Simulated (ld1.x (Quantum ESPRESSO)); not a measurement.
**Pseudopotential generation for molybdenum: TM, PBE**

Aim: build the potential from the settings below, then test how well it stands in for the atom: other configurations, scattering, ghost states and the plane-wave cutoff that it needs.

The numbers are computed with ld1.x (Quantum ESPRESSO) 7.5 (PBE, scalar-relativistic, spin-unpolarised reference atom).

**1. Settings**

Typed settings, in words:

* element: molybdenum (Mo, Z = 42)
* type: norm-conserving Troullier–Martins (Kleinman–Bylander form)
* frozen core: [Ar] 3d10
* valence charge: 14
* reference configuration: 4s2 4p6 4d5 5s1 5p0
* partial waves: 4p (bound): rc 1.15 bohr; 4d (bound): rc 1.38 bohr; 4s (bound): rc 1.60 bohr
* occupied shells without a wave: 5s
* local potential: the s channel
* core correction: a·sin(br)/r model core inside 0.80 bohr

An earlier all-electron run gives the scale for the radii.

All-electron outer shells of the reference configuration (PBE, scalar-relativistic, ld1.x):

| shell | level (eV) | outermost node (bohr) | outermost maximum (bohr) |
| --- | --- | --- | --- |
| 3p | -379.25 | 0.17 | 0.38 |
| 3d | -220.98 | – | 0.32 |
| 4s | -64.35 | 0.51 | 0.99 |
| 4p | -38.49 | 0.52 | 1.08 |
| 5s | -4.09 | 1.34 | 2.93 |
| 4d | -3.75 | 0.53 | 1.38 |
| 5p | -1.04 | 1.54 | 4.11 |

**2. Generating the potential**

Mo.in

```
 &input
   title='Mo', zed=42., rel=1, dft='PBE', iswitch=3,
   config='[Kr] 4d5 5s1 5p0',
   nld=3, rlderiv=1.75, eminld=-7.0, emaxld=5.0, deld=0.02
 /
 &inputp
   pseudotype=2, tm=.true., lloc=0,
   nlcc=.true., rcore=0.80,
   file_pseudopw='Mo.UPF', file_wfcaegen='ae.wfc', file_wfcncgen='nc.wfc', file_beta='beta', file_chi='chi'
 /
3
4P  2  1   6.00   0.00  1.15  1.15  0.0
4D  3  2   5.00   0.00  1.38  1.38  0.0
4S  1  0   2.00   0.00  1.60  1.60  0.0
 &test
   configts(1)='4s2 4p6 4d5 5s1 5p0'
 /
```

The run is started by

```console
$ ld1.x < Mo.in > Mo.out
```

Output in Mo.out (without the banner and most projector matrices):

```text
     Program LD1 v.7.5
     --------------------------- All-electron run ----------------------------

     Mo
     scalar relativistic calculation

     atomic number is 42.00
     dft =PBE   lsd =0 sic =0 latt =0  beta=0.20 tr2=1.0E-14
     Exchange-correlation= PBE
                           (   1   4   3   4   0   0   0)
     mesh =1229 r(mesh) = 100.71859 a.u. xmin = -7.00 dx = 0.01250
     1 Ry =  13.60569312 eV, c = 137.03599908

     n l     nl                  e(Ry)          e(Ha)          e(eV)
     1 0     1S 1( 2.00)     -1456.9408      -728.4704    -19822.6900
     2 0     2S 1( 2.00)      -205.7692      -102.8846     -2799.6323
     2 1     2P 1( 6.00)      -183.9502       -91.9751     -2502.7696
     3 0     3S 1( 2.00)       -35.0245       -17.5123      -476.5332
     3 1     3P 1( 6.00)       -27.8740       -13.9370      -379.2445
     4 0     4S 1( 2.00)        -4.7294        -2.3647       -64.3466
     4 1     4P 1( 6.00)        -2.8286        -1.4143       -38.4852
     3 2     3D 1(10.00)       -16.2417        -8.1208      -220.9794
     4 2     4D 1( 5.00)        -0.2758        -0.1379        -3.7528
     5 0     5S 1( 1.00)        -0.3003        -0.1502        -4.0863
     5 1     5P 1( 0.00)        -0.0767        -0.0383        -1.0434

     final scf error:  3.3E-18 reached in  30 iterations

     Etot =   -8097.243804 Ry,   -4048.621902 Ha, -110168.614336 eV

     Ekin =    8348.961097 Ry,    4174.480548 Ha,  113593.402581 eV
     Encl =  -19514.479581 Ry,   -9757.239791 Ha, -265508.020634 eV
     Eh   =    3315.195666 Ry,    1657.597833 Ha,   45105.534870 eV
     Exc  =    -246.920985 Ry,    -123.460493 Ha,   -3359.531153 eV

     normalization and overlap integrals

     s(1S/1S) =  1.000000  <r> =   0.0352  <r2> =    0.0017  r(max) =   0.0229
     s(2S/2S) =  1.000000  <r> =   0.1537  <r2> =    0.0279  r(max) =   0.1303
     s(2P/2P) =  1.000000  <r> =   0.1340  <r2> =    0.0219  r(max) =   0.1041
     s(3S/3S) =  1.000000  <r> =   0.4289  <r2> =    0.2107  r(max) =   0.3819
     s(3P/3P) =  1.000000  <r> =   0.4306  <r2> =    0.2158  r(max) =   0.3771
     s(4S/4S) =  1.000000  <r> =   1.1075  <r2> =    1.3914  r(max) =   0.9874
     s(4P/4P) =  1.000000  <r> =   1.2378  <r2> =    1.7597  r(max) =   1.0777
     s(3D/3D) =  1.000000  <r> =   0.4153  <r2> =    0.2074  r(max) =   0.3246
     s(4D/4D) =  1.000000  <r> =   1.9997  <r2> =    5.0758  r(max) =   1.3838
     s(5S/5S) =  1.000000  <r> =   3.5954  <r2> =   14.9208  r(max) =   2.9295
     s(5P/5P) =  1.000000  <r> =   5.3883  <r2> =   34.4647  r(max) =   4.1055

     ------------------------ End of All-electron run ------------------------

     --------------------- Generating NC pseudopotential ---------------------

      Generating local pot.: lloc=0, matching radius rcloc =   1.6000

      Computing core charge for nlcc:

       r > 0.81 : true rho core
       r < 0.81 : rho core = a sin(br)/r    a=  14.35  b=   3.40

      Integrated core pseudo-charge :   5.18

      Wfc   4P  rcut= 1.147  Using Troullier-Martins method

      Wfc   4D  rcut= 1.367  Using Troullier-Martins method

     ------------------- End of pseudopotential generation -------------------

     [... the all-electron block is printed once more ...]


     Computing logarithmic derivative in   1.74386
     Computing logarithmic derivative in   1.74386
     Computing the partial wave expansion
       no projector for channel:   0
     R is outside the sphere for l=    1 j= 0.00
     R is outside the sphere for l=    2 j= 0.00

     ---------------------- Testing the pseudopotential ----------------------

     Mo
     scalar relativistic calculation

     atomic number is 42.00   valence charge is 14.00
     dft =PBE   lsd =0 sic =0 latt =0  beta=0.20 tr2=1.0E-14
     mesh =1229 r(mesh) = 100.71859 xmin = -7.00 dx = 0.01250

     n l     nl             e AE (Ry)        e PS (Ry)    De AE-PS (Ry)
     1 0     4S   1( 2.00)       -4.72938       -4.72939        0.00000
     2 1     4P   1( 6.00)       -2.82861       -2.82865        0.00004
     3 2     4D   1( 5.00)       -0.27582       -0.27580       -0.00002
     2 0     5S   1( 1.00)       -0.30034       -0.33830        0.03797  !
     3 1     5P   1( 0.00)       -0.07669       -0.08137        0.00468

     eps = 4.5E-15  iter = 17

     Etot =   -8097.243804 Ry,   -4048.621902 Ha, -110168.614336 eV
     Etotps =  -145.520376 Ry,     -72.760188 Ha,   -1979.905582 eV

     Ekin =      44.525568 Ry,      22.262784 Ha,     605.801211 eV
     Encl =    -274.000479 Ry,    -137.000239 Ha,   -3727.966433 eV
     Ehrt =     112.944991 Ry,      56.472496 Ha,    1536.694891 eV
     Ecxc =     -25.919321 Ry,     -12.959660 Ha,    -352.650326 eV
     (Ecc =      -8.381714 Ry,      -4.190857 Ha,    -114.039022 eV)
     Epseu=      -3.071135 Ry,      -1.535568 Ha,     -41.784925 eV

     ---------------------- End of pseudopotential test ----------------------
```

Run time: 2 s. Hardware: 1 thread, shared host. This counts the later configuration tests of the new file too.

Partial waves on a coarse radial grid (AE all-electron, PS pseudo):

| r (bohr) | 4d AE | 4d PS | 4p AE | 4p PS |
| --- | --- | --- | --- | --- |
| 0.080 | -0.0816 | 0.0011 | 0.3413 | 0.0091 |
| 0.160 | -0.2495 | 0.0086 | -0.0001 | 0.0367 |
| 0.240 | -0.3374 | 0.0277 | -0.4065 | 0.0830 |
| 0.320 | -0.3174 | 0.0620 | -0.5328 | 0.1485 |
| 0.400 | -0.2214 | 0.1122 | -0.4114 | 0.2335 |
| 0.480 | -0.0865 | 0.1768 | -0.1580 | 0.3372 |
| 0.560 | 0.0601 | 0.2518 | 0.1335 | 0.4569 |
| 0.640 | 0.2016 | 0.3322 | 0.4061 | 0.5866 |
| 0.720 | 0.3291 | 0.4126 | 0.6323 | 0.7167 |
| 0.800 | 0.4385 | 0.4882 | 0.8034 | 0.8348 |
| 0.880 | 0.5288 | 0.5558 | 0.9205 | 0.9289 |
| 0.960 | 0.6002 | 0.6131 | 0.9894 | 0.9907 |
| 1.040 | 0.6543 | 0.6594 | 1.0183 | 1.0184 |
| 1.120 | 0.6930 | 0.6945 | 1.0158 | 1.0158 |
| 1.200 | 0.7185 | 0.7188 | 0.9898 | 0.9898 |
| 1.280 | 0.7332 | 0.7333 | 0.9473 | 0.9473 |
| 1.360 | 0.7390 | 0.7390 | 0.8939 | 0.8939 |
| 1.440 | 0.7377 | 0.7377 | 0.8342 | 0.8342 |
| 1.520 | 0.7309 | 0.7309 | 0.7713 | 0.7713 |
| 1.600 | 0.7197 | 0.7197 | 0.7080 | 0.7080 |
| 1.680 | 0.7052 | 0.7052 | 0.6459 | 0.6459 |
| 1.760 | 0.6883 | 0.6883 | 0.5863 | 0.5863 |
| 1.840 | 0.6698 | 0.6698 | 0.5299 | 0.5299 |
| 1.920 | 0.6500 | 0.6500 | 0.4772 | 0.4772 |
| 2.000 | 0.6295 | 0.6295 | 0.4285 | 0.4285 |
| 2.080 | 0.6086 | 0.6086 | 0.3837 | 0.3837 |

**3. Testing the new file in other configurations**

Mo.test.in

```
 &input
   title='Mo', zed=42., rel=1, dft='PBE', iswitch=2,
   config='[Kr] 4d5 5s1 5p0'
 /
 &test
   file_pseudo='Mo.UPF', nconf=8,
   configts(1)='4s2 4p6 4d5 5s1 5p0',
   configts(2)='4s2 4p6 4d5 5s0 5p0',
   configts(3)='4s2 4p6 4d4 5s0 5p0',
   configts(4)='4s2 4p6 4d3 5s0 5p0',
   configts(5)='4s2 4p5 4d5 5s1 5p0',
   configts(6)='4s2 4p6 4d4 5s2 5p0',
   configts(7)='4s2 4p6 4d6 5s0 5p0',
   configts(8)='4s2 4p6 4d2 5s0 5p0'
 /
```

The run is started by

```console
$ ld1.x < Mo.test.in > Mo.test.out
```

Mo.test.out, the pseudopotential blocks:

```text
     ---------------------- Testing the pseudopotential ----------------------

     Mo
     scalar relativistic calculation

     atomic number is 42.00   valence charge is 14.00
     dft =PBE   lsd =0 sic =0 latt =0  beta=0.20 tr2=1.0E-14
     mesh =1229 r(mesh) = 100.71859 xmin = -7.00 dx = 0.01250

     n l     nl             e AE (Ry)        e PS (Ry)    De AE-PS (Ry)
     1 0     4S   1( 2.00)       -4.72938       -4.72939        0.00000
     2 1     4P   1( 6.00)       -2.82861       -2.82865        0.00004
     3 2     4D   1( 5.00)       -0.27582       -0.27580       -0.00002
     2 0     5S   1( 1.00)       -0.30034       -0.33830        0.03797  !
     3 1     5P   1( 0.00)       -0.07669       -0.08137        0.00468

     eps = 9.2E-15  iter = 14

     Etot =   -8097.243804 Ry,   -4048.621902 Ha, -110168.614336 eV
     Etotps =  -145.520375 Ry,     -72.760188 Ha,   -1979.905568 eV

     Ekin =      44.525569 Ry,      22.262785 Ha,     605.801229 eV
     Encl =    -274.000480 Ry,    -137.000240 Ha,   -3727.966440 eV
     Ehrt =     112.944992 Ry,      56.472496 Ha,    1536.694896 eV
     Ecxc =     -25.919321 Ry,     -12.959660 Ha,    -352.650327 eV
     (Ecc =      -8.381714 Ry,      -4.190857 Ha,    -114.039022 eV)
     Epseu=      -3.071135 Ry,      -1.535568 Ha,     -41.784927 eV

     ---------------------- End of pseudopotential test ----------------------

     ---------------------- Testing the pseudopotential ----------------------

     Mo
     [...]
     n l     nl             e AE (Ry)        e PS (Ry)    De AE-PS (Ry)
     1 0     4S   1( 2.00)       -5.22677       -5.26579        0.03901  !
     2 1     4P   1( 6.00)       -3.32867       -3.36430        0.03564  !
     3 2     4D   1( 5.00)       -0.76541       -0.79580        0.03039  !
     2 0     5S   1( 0.00)       -0.72238       -0.79831        0.07593  !
     3 1     5P   1( 0.00)       -0.43422       -0.46909        0.03487  !

     eps = 1.3E-16  iter = 18

     Etot =   -8096.737397 Ry,   -4048.368698 Ha, -110161.724320 eV
     Etotps =  -144.957447 Ry,     -72.478723 Ha,   -1972.246534 eV
     dEtot_ae =       0.506407 Ry
     dEtot_ps =       0.562929 Ry,   Delta E=      -0.056522 Ry

     [...]
     ---------------------- End of pseudopotential test ----------------------

     ---------------------- Testing the pseudopotential ----------------------

     Mo
     [...]
     n l     nl             e AE (Ry)        e PS (Ry)    De AE-PS (Ry)
     1 0     4S   1( 2.00)       -6.08228       -6.12297        0.04069  !
     2 1     4P   1( 6.00)       -4.17108       -4.20982        0.03874  !
     3 2     4D   1( 4.00)       -1.53074       -1.56745        0.03671  !
     2 0     5S   1( 0.00)       -1.30116       -1.41070        0.10954  !
     3 1     5P   1( 0.00)       -0.93263       -0.98937        0.05674  !

     eps = 2.9E-15  iter = 24

     Etot =   -8095.600994 Ry,   -4047.800497 Ha, -110146.262764 eV
     Etotps =  -143.786993 Ry,     -71.893497 Ha,   -1956.321706 eV
     dEtot_ae =       1.642810 Ry
     dEtot_ps =       1.733382 Ry,   Delta E=      -0.090572 Ry

     [...]
     ---------------------- End of pseudopotential test ----------------------

     ---------------------- Testing the pseudopotential ----------------------

     Mo
     [...]
     n l     nl             e AE (Ry)        e PS (Ry)    De AE-PS (Ry)
     1 0     4S   1( 2.00)       -7.07800       -7.11466        0.03666  !
     2 1     4P   1( 6.00)       -5.14642       -5.18282        0.03640  !
     3 2     4D   1( 3.00)       -2.41857       -2.45718        0.03861  !
     2 0     5S   1( 0.00)       -1.96231       -2.11017        0.14785  !
     3 1     5P   1( 0.00)       -1.51918       -1.59921        0.08003  !

     eps = 6.3E-15  iter = 17

     Etot =   -8093.635334 Ry,   -4046.817667 Ha, -110119.518600 eV
     Etotps =  -141.783373 Ry,     -70.891686 Ha,   -1929.061057 eV
     dEtot_ae =       3.608470 Ry
     dEtot_ps =       3.737003 Ry,   Delta E=      -0.128533 Ry

     [...]
     ---------------------- End of pseudopotential test ----------------------

     ---------------------- Testing the pseudopotential ----------------------

     Mo
     [...]
     n l     nl             e AE (Ry)        e PS (Ry)    De AE-PS (Ry)
     1 0     4S   1( 2.00)       -5.59775       -5.58933       -0.00842  !
     2 1     4P   1( 5.00)       -3.67238       -3.66429       -0.00810  !
     3 2     4D   1( 5.00)       -1.01033       -1.00945       -0.00088
     2 0     5S   1( 1.00)       -0.82307       -0.89534        0.07227  !
     3 1     5P   1( 0.00)       -0.50063       -0.52383        0.02321  !

     eps = 6.1E-15  iter = 21

     Etot =   -8094.012300 Ry,   -4047.006150 Ha, -110124.647487 eV
     Etotps =  -142.290192 Ry,     -71.145096 Ha,   -1935.956686 eV
     dEtot_ae =       3.231504 Ry
     dEtot_ps =       3.230183 Ry,   Delta E=       0.001321 Ry

     [...]
     ---------------------- End of pseudopotential test ----------------------

     ---------------------- Testing the pseudopotential ----------------------

     Mo
     [...]
     n l     nl             e AE (Ry)        e PS (Ry)    De AE-PS (Ry)
     1 0     4S   1( 2.00)       -4.93174       -4.89471       -0.03703  !
     2 1     4P   1( 6.00)       -3.02022       -2.98863       -0.03159  !
     3 2     4D   1( 4.00)       -0.41543       -0.39269       -0.02274  !
     2 0     5S   1( 2.00)       -0.35854       -0.38995        0.03141  !
     3 1     5P   1( 0.00)       -0.10539       -0.10329       -0.00210

     eps = 3.8E-15  iter = 23

     Etot =   -8097.229206 Ry,   -4048.614603 Ha, -110168.415717 eV
     Etotps =  -145.551461 Ry,     -72.775731 Ha,   -1980.328515 eV
     dEtot_ae =       0.014598 Ry
     dEtot_ps =      -0.031086 Ry,   Delta E=       0.045684 Ry

     [...]
     ---------------------- End of pseudopotential test ----------------------

     ---------------------- Testing the pseudopotential ----------------------

     Mo
     [...]
     n l     nl             e AE (Ry)        e PS (Ry)    De AE-PS (Ry)
     1 0     4S   1( 2.00)       -4.57216       -4.59768        0.02552  !
     2 1     4P   1( 6.00)       -2.67899       -2.70062        0.02163  !
     3 2     4D   1( 6.00)       -0.16965       -0.18512        0.01547  !
     2 0     5S   1( 0.00)       -0.25380       -0.29733        0.04353  !
     3 1     5P   1( 0.00)       -0.05553       -0.06539        0.00986  !

     eps = 2.8E-15  iter = 15

     Etot =   -8097.187759 Ry,   -4048.593880 Ha, -110167.851813 eV
     Etotps =  -145.431671 Ry,     -72.715835 Ha,   -1978.698681 eV
     dEtot_ae =       0.056044 Ry
     dEtot_ps =       0.088705 Ry,   Delta E=      -0.032660 Ry

     [...]
     ---------------------- End of pseudopotential test ----------------------

     ---------------------- Testing the pseudopotential ----------------------

     Mo
     [...]
     n l     nl             e AE (Ry)        e PS (Ry)    De AE-PS (Ry)
     1 0     4S   1( 2.00)       -8.18071       -8.21166        0.03095  !
     2 1     4P   1( 6.00)       -6.22292       -6.25482        0.03190  !
     3 2     4D   1( 2.00)       -3.40343       -3.44265        0.03922  !
     2 0     5S   1( 0.00)       -2.69065       -2.88548        0.19483  !
     3 1     5P   1( 0.00)       -2.17762       -2.28593        0.10831  !

     eps = 7.8E-15  iter = 13

     Etot =   -8090.731820 Ry,   -4045.365910 Ha, -110080.014279 eV
     Etotps =  -138.840800 Ry,     -69.420400 Ha,   -1889.025319 eV
     dEtot_ae =       6.511984 Ry
     dEtot_ps =       6.679575 Ry,   Delta E=      -0.167591 Ry

     [...]
     ---------------------- End of pseudopotential test ----------------------
```

Excitation and ionisation energies from 4s2 4p6 4d5 5s1 5p0, with the error of the potential.

```tsv
valence configuration	charge	ΔE all-electron (eV)	error AE − PS (meV)
4s2 4p6 4d5 5s0 5p0	+1	6.890	-769
4s2 4p6 4d4 5s0 5p0	+2	22.352	-1232
4s2 4p6 4d3 5s0 5p0	+3	49.096	-1749
4s2 4p5 4d5 5s1 5p0	+1	43.967	+18
4s2 4p6 4d4 5s2 5p0	0	0.199	+622
4s2 4p6 4d6 5s0 5p0	0	0.763	-444
4s2 4p6 4d2 5s0 5p0	+4	88.600	-2280
```

**4. Scattering by logarithmic derivatives**

Taken from the files of the generation run. The phase is arctan(r·u′/u) with u = r·R, unwrapped, with energies in Ry. A pole is an energy at which the radial function vanishes at the test radius. The pseudo phase is shifted by a multiple of π to meet the all-electron one at the reference energy. Levels narrower than the energy grid can be missing from the poles. The last column is the largest difference on the grid between −1 and +1 Ry.

```tsv
channel	radius (bohr)	reference (Ry)	poles AE	poles PS	window around the reference with phases within 0.05 rad (Ry)	largest difference near zero (rad)
s	1.74	-4.73	-3.73	-3.76	below -0.5	0.140
p	1.74	-2.83	-1.34	-1.40	below 1.6	0.030
d	1.74	-0.28	2.55	2.10	below 2.2	0.017
```

Phases (rad) along the scan:

| E (Ry) | s AE | s PS | d AE | d PS |
| --- | --- | --- | --- | --- |
| -7.00 | 1.175 | 1.167 | 1.337 | 1.333 |
| -6.48 | 1.075 | 1.065 | 1.326 | 1.322 |
| -5.96 | 0.847 | 0.829 | 1.313 | 1.308 |
| -5.44 | 0.067 | 0.043 | 1.297 | 1.292 |
| -4.92 | -1.060 | -1.060 | 1.279 | 1.273 |
| -4.40 | -1.412 | -1.413 | 1.256 | 1.250 |
| -3.88 | -1.546 | -1.550 | 1.227 | 1.220 |
| -3.36 | -1.619 | -1.625 | 1.189 | 1.180 |
| -2.84 | -1.667 | -1.678 | 1.137 | 1.126 |
| -2.32 | -1.705 | -1.720 | 1.058 | 1.046 |
| -1.80 | -1.737 | -1.758 | 0.930 | 0.917 |
| -1.28 | -1.768 | -1.797 | 0.691 | 0.678 |
| -0.76 | -1.799 | -1.840 | 0.197 | 0.189 |
| -0.24 | -1.832 | -1.891 | -0.543 | -0.543 |
| 0.28 | -1.870 | -1.959 | -1.039 | -1.046 |
| 0.80 | -1.916 | -2.055 | -1.280 | -1.298 |
| 1.32 | -1.973 | -2.209 | -1.412 | -1.439 |
| 1.84 | -2.049 | -2.483 | -1.495 | -1.533 |
| 2.36 | -2.155 | -2.987 | -1.553 | -1.607 |
| 2.88 | -2.314 | -3.629 | -1.599 | -1.674 |
| 3.40 | -2.563 | -4.062 | -1.637 | -1.745 |
| 3.92 | -2.947 | -4.293 | -1.672 | -1.836 |
| 4.44 | -3.418 | -4.426 | -1.705 | -1.974 |
| 4.96 | -3.815 | -4.511 | -1.740 | -2.245 |

**5. Plane-wave convergence, by spherical Bessel functions**

This step uses the generator's waves and projectors in a separate script. Basis: spherical Bessel functions vanishing at 20 bohr, q² up to the cutoff; potential fixed at the reference.

All-electron valence levels (Ry): 4p -2.8286, 5p -0.0767, 4d -0.2758, 4s -4.7294, 5s -0.3003. The lowest levels of each channel (Ry) by cutoff; the last column sums, over occupied levels, occupation times the distance from the level at 400 Ry. A positive value at high cutoff is not a bound level.

| cutoff (Ry) | p #1 | p #2 | d #1 | s #1 | s #2 | f #1 | Σ f·Δε (mRy) |
| --- | --- | --- | --- | --- | --- | --- | --- |
| 8 | -2.2233 | -0.0478 | -0.0031 | -4.5408 | -0.3137 | 0.1049 | 5397.1 |
| 15 | -2.7294 | -0.0732 | -0.1492 | -4.5733 | -0.3275 | 0.1049 | 1551.8 |
| 25 | -2.7553 | -0.0770 | -0.2475 | -4.6942 | -0.3325 | 0.1049 | 657.4 |
| 40 | -2.7978 | -0.0783 | -0.2727 | -4.7209 | -0.3377 | 0.1049 | 218.2 |
| 60 | -2.8255 | -0.0808 | -0.2757 | -4.7273 | -0.3379 | 0.1049 | 24.5 |
| 90 | -2.8270 | -0.0811 | -0.2758 | -4.7291 | -0.3383 | 0.1049 | 10.5 |
| 100 | -2.8277 | -0.0812 | -0.2758 | -4.7292 | -0.3383 | 0.1049 | 6.4 |
| 120 | -2.8284 | -0.0813 | -0.2758 | -4.7294 | -0.3383 | 0.1049 | 1.6 |
| 140 | -2.8286 | -0.0813 | -0.2758 | -4.7294 | -0.3383 | 0.1049 | 0.4 |
| 180 | -2.8286 | -0.0813 | -0.2758 | -4.7294 | -0.3383 | 0.1049 | 0.2 |
| 400 | -2.8287 | -0.0813 | -0.2758 | -4.7294 | -0.3383 | 0.1049 | 0.0 |

The sum stays within 10 mRy from 100 Ry and within 1 mRy from 140 Ry. The sum leaves out empty levels, which can need more. Ghost test: no level below the all-electron spectrum of its channel (p, d, s, f tested).

**6. Outcome**

| quantity | value |
| --- | --- |
| cutoffs for 10 and 1 mRy, occupied levels | 100 Ry and 140 Ry |
| bound ghosts | none found |
| largest miss of a reference level | 517 meV (5s) |
| largest test error (AE − PS) | -2280 meV, for 4s2 4p6 4d2 5s0 5p0 |
| largest phase difference near zero energy, channels read | 0.140 rad |

In words: Already in the reference configuration the 5s level is off by 517 meV; it has no partial wave or projector of its own. The worst unpolarised test, 4s2 4p6 4d2 5s0 5p0, is off by 2280 meV on 88.6 eV; by total energies transferability rates as poor. That test lies far up in energy; among those under 40 eV, nearer to bonding, the largest error is 1232 meV. It counts as hard, with 100 Ry needed at the looser tolerance. The slowest occupied level is 4p: taken alone it needs 100 Ry to come within 1 mRy, against 70 Ry for 4s. No bound ghost shows below the valence levels. Near zero energy the largest phase difference among the channels read is 0.14 rad, in the s channel. All of this concerns the isolated atom, not yet a solid.
